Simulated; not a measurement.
# Br- + LiF (LiBrF−): an exchange reaction of three atoms

How does the energy of Br- + LiF (the system Br + FLi), charge −1 change over two coordinates at once? A grid of runs gives the map.

The runs use an electronic-structure code; RKS PBE0-D4/def2-SVPD.

## (1) The part Br− alone

input.yaml reads:

```yaml
crystal:
  periodic: [false, false, false]
  atoms:
    - { symbol: Br, position_ang: [0.0, 0.0, 0.0] }
total_charge: -1
basis:
  gaussian: { orbitals: def2-SVPD }
hamiltonian:
  xc: pbe0
```

Launch:

```bash
$ dft run input.yaml --threads 1 --pin off --max-ram 2560MiB --backend cpu --events-out ev --progress --plain --runs-dir out
```

Log:

```text
Warning: RAYON_NUM_THREADS=1 ignored (pool sized by the plan → 1); use --threads N
Engine: dft, aarch64-unknown-linux-gnu
Functional definition: PBE0
  parameter a = 0.25
  parameter kappa = 0.804
  parameter beta = 0.06672455060314922
  exchange = (1 - a)*pbe_x(kappa = kappa, mu = beta*pi^2/3) + a*exact_x
  correlation = pbe_c(beta = beta)
276 factors; integrals over basis functions are off by at most 5.7e-5 eV
mean field evaluation 1: about -70030.5164 eV, gradient 2.9e1 eV
mean field evaluation 2: about -70030.5257 eV, gradient 3.2e1 eV
mean field evaluation 4: about -70032.1093 eV, gradient 1.9e-1 eV
mean field evaluation 8: about -70032.1111 eV, gradient 3.2e-4 eV
mean field -70032.11113746 eV, -2573.6326148317 hartree, gradient 9.8e-6 eV, S^2 0.000000; 0 other end points of the search recorded, 0 dependent functions left out
reference -70032.11115424 eV, -2573.6326154484 hartree; 18, 18 occupied and 23, 23 virtual orbitals, 276 factors
Total energy: -70032.11115424 eV, -2573.6326154484 hartree
```

Wall time 0.32 s (1 thread of Arm Neoverse V2, shared host); peak memory 0.068 GiB.

## (2) Reference: LiF by itself

input.yaml reads:

```yaml
crystal:
  periodic: [false, false, false]
  atoms:
    - { symbol: Li, position_ang: [0.0, 0.0, 0.0] }
    - { symbol: F, position_ang: [1.88, 0.0, 0.0] }
basis:
  gaussian: { orbitals: def2-SVPD }
hamiltonian:
  xc: pbe0
  dispersion: d4
output:
  forces: true
relax:
  f_tol: 0.003
  max_steps: 120
```

Launch:

```bash
$ dft run input.yaml --threads 1 --pin off --max-ram 2560MiB --backend cpu --events-out ev --progress --plain --runs-dir out
```

Log (excerpt; [...] marks lines left out):

```text
Warning: RAYON_NUM_THREADS=1 ignored (pool sized by the plan → 1); use --threads N
[...]
[... 1 set-up line as earlier in the session ...]
[...]
414 factors; integrals over basis functions are off by at most 3.2e-4 eV
[...]
mean field -2917.55875519 eV, -107.2183066609 hartree, gradient 2.0e-5 eV, S^2 0.000000; 0 other end points of the search recorded, 0 dependent functions left out
[...]
reference -2917.55877477 eV, -107.2183073806 hartree; 6, 6 occupied and 29, 29 virtual orbitals, 414 factors
relax step   1: F+E_penalty+E_count = -2917.56429371 eV  Δ(F+E_penalty+E_count) = +0.000e0 eV  max|allowed force component| = 2.309e0 eV/Å  Δτ_max = 0.0000 Å  (21 SCF iters, accepted)
[...]
relax step   4: F+E_penalty+E_count = -2918.00763920 eV  Δ(F+E_penalty+E_count) = -5.771e-2 eV  max|allowed force component| = 2.119e-2 eV/Å  Δτ_max = 0.0411 Å  (20 SCF iters, accepted)
[...]
relax step   5: F+E_penalty+E_count = -2918.00765378 eV  Δ(F+E_penalty+E_count) = -1.458e-5 eV  max|allowed force component| = 1.911e-3 eV/Å  Δτ_max = 0.0006 Å  (17 SCF iters, accepted)
414 factors; integrals over basis functions are off by at most 2.6e-4 eV
mean field -2918.00209798 eV, -107.2345992078 hartree, gradient 8.8e-6 eV, S^2 0.000000; 1 other end points of the search recorded, 0 dependent functions left out
[...]
reference -2918.00211907 eV, -107.2345999828 hartree; 6, 6 occupied and 29, 29 virtual orbitals, 414 factors
Total energy: -2918.00767487 eV, -107.2348041549 hartree
Atom 0 at     0.151508    -0.000000    -0.000000 Å, force     0.001911    -0.000000     0.000000 eV/Å
Atom 1 at     1.728492     0.000000     0.000000 Å, force    -0.001911     0.000000    -0.000000 eV/Å
Dipole moment:    -1.318632     0.000000     0.000000 e Å
```

Wall time 2.2 s (1 thread of Arm Neoverse V2, shared host); peak memory 0.083 GiB.

Relaxation path:

| step | energy from step 1 (eV) | largest force component (eV/Å) |
| --- | --- | --- |
| 1 | 0.0000 | 2.3094 |
| 2 | -0.3476 | 1.4021 |
| 3 | -0.3856 | 1.5351 |
| 4 | -0.4433 | 0.0212 |
| 5 | -0.4434 | 0.0019 |

The bond:

| bond | before (Å) | after (Å) | change (Å) |
| --- | --- | --- | --- |
| Li1–F2 | 1.880 | 1.577 | -0.303 |

## (3) Plan of the scan

First coordinate, distance Br1–Li2: 17 values from 1.984 to 3.984 Å. Second coordinate, distance Li2–F3: 17 values from 1.504 to 3.504 Å.

Nothing else is relaxed (the angle Br1–Li2–F3 is fixed at 120 degrees). Energies count from Br with charge -1 far from the relaxed LiF (each part in its own basis).

Of the runs on the grid, 3 are shown in the steps below; the others differ only in the two coordinates.

## (4) The run at distance Br1–Li2 = 2.038 Å, distance Li2–F3 = 2.187 Å

input.yaml reads:

```yaml
crystal:
  periodic: [false, false, false]
  atoms:
    - { symbol: Br, position_ang: [-2.038, 0.0, 0.0] }
    - { symbol: Li, position_ang: [0.0, 0.0, 0.0] }
    - { symbol: F, position_ang: [1.0935, 1.893998, 0.0] }
total_charge: -1
basis:
  gaussian: { orbitals: def2-SVPD }
hamiltonian:
  xc: pbe0
  dispersion: d4
output:
  forces: true
```

Launch:

```bash
$ dft run input.yaml --threads 1 --pin off --max-ram 2560MiB --backend cpu --events-out ev --progress --plain --runs-dir out
```

Log (excerpt; [...] marks lines left out):

```text
Warning: RAYON_NUM_THREADS=1 ignored (pool sized by the plan → 1); use --threads N
[...]
[... 1 set-up line as earlier in the session ...]
[...]
781 factors; integrals over basis functions are off by at most 3.7e-4 eV
[...]
mean field -72950.58748990 eV, -2680.8846425698 hartree, gradient 7.5e-6 eV, S^2 0.000000; 0 other end points of the search recorded, 0 dependent functions left out
[...]
reference -72950.58751853 eV, -2680.8846436218 hartree; 24, 24 occupied and 52, 52 virtual orbitals, 781 factors
Total energy: -72950.61106459 eV, -2680.8855089236 hartree
Atom 0 at    -2.038000     0.000000     0.000000 Å, force    -2.335487    -0.478586    -0.000000 eV/Å
Atom 1 at     0.000000     0.000000     0.000000 Å, force     2.670954     1.951591     0.000000 eV/Å
Atom 2 at     1.093500     1.893998     0.000000 Å, force    -0.335467    -1.473005    -0.000000 eV/Å
Dipole moment:    -0.663867    -1.170003    -0.000000 e Å
```

It took 1.9 s on 1 thread of Arm Neoverse V2, shared host; peak memory 0.13 GiB.

On the map this point reads −47 kJ/mol.

## (5) Grid point distance Br1–Li2 = 2.425 Å, distance Li2–F3 = 1.638 Å

input.yaml reads:

```yaml
crystal:
  periodic: [false, false, false]
  atoms:
    - { symbol: Br, position_ang: [-2.425, 0.0, 0.0] }
    - { symbol: Li, position_ang: [0.0, 0.0, 0.0] }
    - { symbol: F, position_ang: [0.819, 1.41855, 0.0] }
total_charge: -1
basis:
  gaussian: { orbitals: def2-SVPD }
hamiltonian:
  xc: pbe0
  dispersion: d4
output:
  forces: true
```

Launch:

```bash
$ dft run input.yaml --threads 1 --pin off --max-ram 2560MiB --backend cpu --events-out ev --progress --plain --runs-dir out
```

Log (excerpt; [...] marks lines left out):

```text
Warning: RAYON_NUM_THREADS=1 ignored (pool sized by the plan → 1); use --threads N
[...]
[... 1 set-up line as earlier in the session ...]
[...]
781 factors; integrals over basis functions are off by at most 3.4e-4 eV
[...]
mean field -72951.52656714 eV, -2680.9191530218 hartree, gradient 5.0e-5 eV, S^2 0.000000; 0 other end points of the search recorded, 0 dependent functions left out
[...]
reference -72951.52659405 eV, -2680.9191540104 hartree; 24, 24 occupied and 52, 52 virtual orbitals, 781 factors
Total energy: -72951.55130407 eV, -2680.9200620870 hartree
Atom 0 at    -2.425000     0.000000     0.000000 Å, force     0.008386    -0.404897     0.000000 eV/Å
Atom 1 at     0.000000     0.000000     0.000000 Å, force    -0.621189     0.542360    -0.000000 eV/Å
Atom 2 at     0.819000     1.418550     0.000000 Å, force     0.612803    -0.137463     0.000000 eV/Å
Dipole moment:    -0.289921    -0.798523    -0.000000 e Å
```

Run time: 1.8 s. Hardware: 1 thread of Arm Neoverse V2, shared host; peak memory 0.13 GiB.

That is −138 kJ/mol from the zero.

## (6) Point distance Br1–Li2 = 3.984 Å, distance Li2–F3 = 1.945 Å

input.yaml reads:

```yaml
crystal:
  periodic: [false, false, false]
  atoms:
    - { symbol: Br, position_ang: [-3.984, 0.0, 0.0] }
    - { symbol: Li, position_ang: [0.0, 0.0, 0.0] }
    - { symbol: F, position_ang: [0.9725, 1.684419, 0.0] }
total_charge: -1
basis:
  gaussian: { orbitals: def2-SVPD }
hamiltonian:
  xc: pbe0
  dispersion: d4
output:
  forces: true
```

Launch:

```bash
$ dft run input.yaml --threads 1 --pin off --max-ram 2560MiB --backend cpu --events-out ev --progress --plain --runs-dir out
```

Log (excerpt; [...] marks lines left out):

```text
Warning: RAYON_NUM_THREADS=1 ignored (pool sized by the plan → 1); use --threads N
[...]
[... 1 set-up line as earlier in the session ...]
[...]
781 factors; integrals over basis functions are off by at most 3.0e-4 eV
[...]
mean field -72950.34508848 eV, -2680.8757344818 hartree, gradient 4.7e-5 eV, S^2 0.000000; 0 other end points of the search recorded, 0 dependent functions left out
[...]
reference -72950.34511859 eV, -2680.8757355883 hartree; 24, 24 occupied and 52, 52 virtual orbitals, 781 factors
Total energy: -72950.36289046 eV, -2680.8763886925 hartree
Atom 0 at    -3.984000     0.000000     0.000000 Å, force     0.442805    -0.158116    -0.000000 eV/Å
Atom 1 at     0.000000     0.000000     0.000000 Å, force     0.283192     2.063328    -0.000000 eV/Å
Atom 2 at     0.972500     1.684419     0.000000 Å, force    -0.725996    -1.905211     0.000000 eV/Å
Dipole moment:     0.094072    -1.058652     0.000000 e Å
```

It took 1.8 s on 1 thread of Arm Neoverse V2, shared host; peak memory 0.13 GiB.

On the map this point reads −24 kJ/mol.

## (7) All points together

289 points were computed. Energies in kJ/mol, from Br with charge -1 far from the relaxed LiF (each part in its own basis); the table lists every other line.

| distance Li2–F3 (Å) ↓, distance Br1–Li2 (Å) → | 1.984 | 2.118 | 2.314 | 2.543 | 2.796 | 3.070 | 3.360 | 3.665 | 3.984 |
| --- | --- | --- | --- | --- | --- | --- | --- | --- | --- |
| 3.504 | 89 | 66 | 60 | 75 | 101 | 130 | 158 | 186 | 210 |
| 3.185 | 70 | 46 | 39 | 52 | 76 | 103 | 130 | 156 | 179 |
| 2.880 | 46 | 21 | 12 | 24 | 46 | 71 | 96 | 120 | 142 |
| 2.590 | 17 | −9 | −19 | −10 | 10 | 34 | 56 | 78 | 98 |
| 2.316 | −16 | −44 | −56 | −49 | −31 | −9 | 13 | 32 | 50 |
| 2.063 | −50 | −80 | −94 | −90 | −74 | −54 | −34 | −16 | 0 |
| 1.834 | −78 | −109 | −126 | −124 | −110 | −92 | −74 | −58 | −44 |
| 1.638 | −85 | −117 | −136 | −136 | −125 | −110 | −93 | −79 | −66 |
| 1.504 | −67 | −100 | −121 | −122 | −113 | −98 | −84 | −70 | −58 |

The largest force on an atom (eV/Å) at each point:

| distance Li2–F3 (Å) ↓, distance Br1–Li2 (Å) → | 1.984 | 2.118 | 2.314 | 2.543 | 2.796 | 3.070 | 3.360 | 3.665 | 3.984 |
| --- | --- | --- | --- | --- | --- | --- | --- | --- | --- |
| 3.504 | 2.91 | 1.47 | 0.94 | 1.23 | 1.35 | 1.27 | 1.26 | 1.18 | 1.11 |
| 3.185 | 3.09 | 1.69 | 1.13 | 1.32 | 1.42 | 1.36 | 1.36 | 1.31 | 1.27 |
| 2.880 | 3.31 | 1.95 | 1.37 | 1.47 | 1.55 | 1.50 | 1.53 | 1.51 | 1.50 |
| 2.590 | 3.57 | 2.27 | 1.67 | 1.69 | 1.75 | 1.71 | 1.70 | 1.75 | 1.77 |
| 2.316 | 3.83 | 2.57 | 1.96 | 1.93 | 1.98 | 2.00 | 1.96 | 1.94 | 1.97 |
| 2.063 | 3.95 | 2.70 | 2.09 | 2.04 | 2.08 | 2.10 | 2.11 | 2.13 | 2.17 |
| 1.834 | 3.64 | 2.35 | 1.73 | 1.72 | 1.77 | 1.79 | 1.79 | 1.80 | 1.83 |
| 1.638 | 3.43 | 1.82 | 0.67 | 1.02 | 1.17 | 1.14 | 1.03 | 0.91 | 0.82 |
| 1.504 | 3.51 | 2.65 | 2.52 | 2.39 | 2.46 | 2.40 | 2.26 | 2.12 | 1.99 |

## (8) What came out

```
                       quantity                                                                                                                                                     value
                   lowest point                                                                                        distance Br1–Li2 = 2.425 Å, distance Li2–F3 = 1.638 Å, −138 kJ/mol
         highest computed point                                                                        distance Br1–Li2 = 3.984 Å, distance Li2–F3 = 3.504 Å, 348 kJ/mol above the lowest
largest force on an atom (eV/Å)  0.67 at distance Br1–Li2 = 2.314 Å, distance Li2–F3 = 1.638 Å to 3.95 at distance Br1–Li2 = 1.984 Å, distance Li2–F3 = 2.063 Å; 0.82 at the lowest point
        time for the whole task                                                                                                                           11 min on 1 thread, shared host
```

**Reading.** The lowest computed point is at distance Br1–Li2 = 2.425 Å, distance Li2–F3 = 1.638 Å, −138 kJ/mol from Br with charge -1 far from the relaxed LiF (each part in its own basis). No other kind of well shows on this grid. The highest computed point, distance Br1–Li2 = 3.984 Å, distance Li2–F3 = 3.504 Å, lies 348 kJ/mol above the lowest. Round the minimum the two coordinates are nearly uncoupled. 
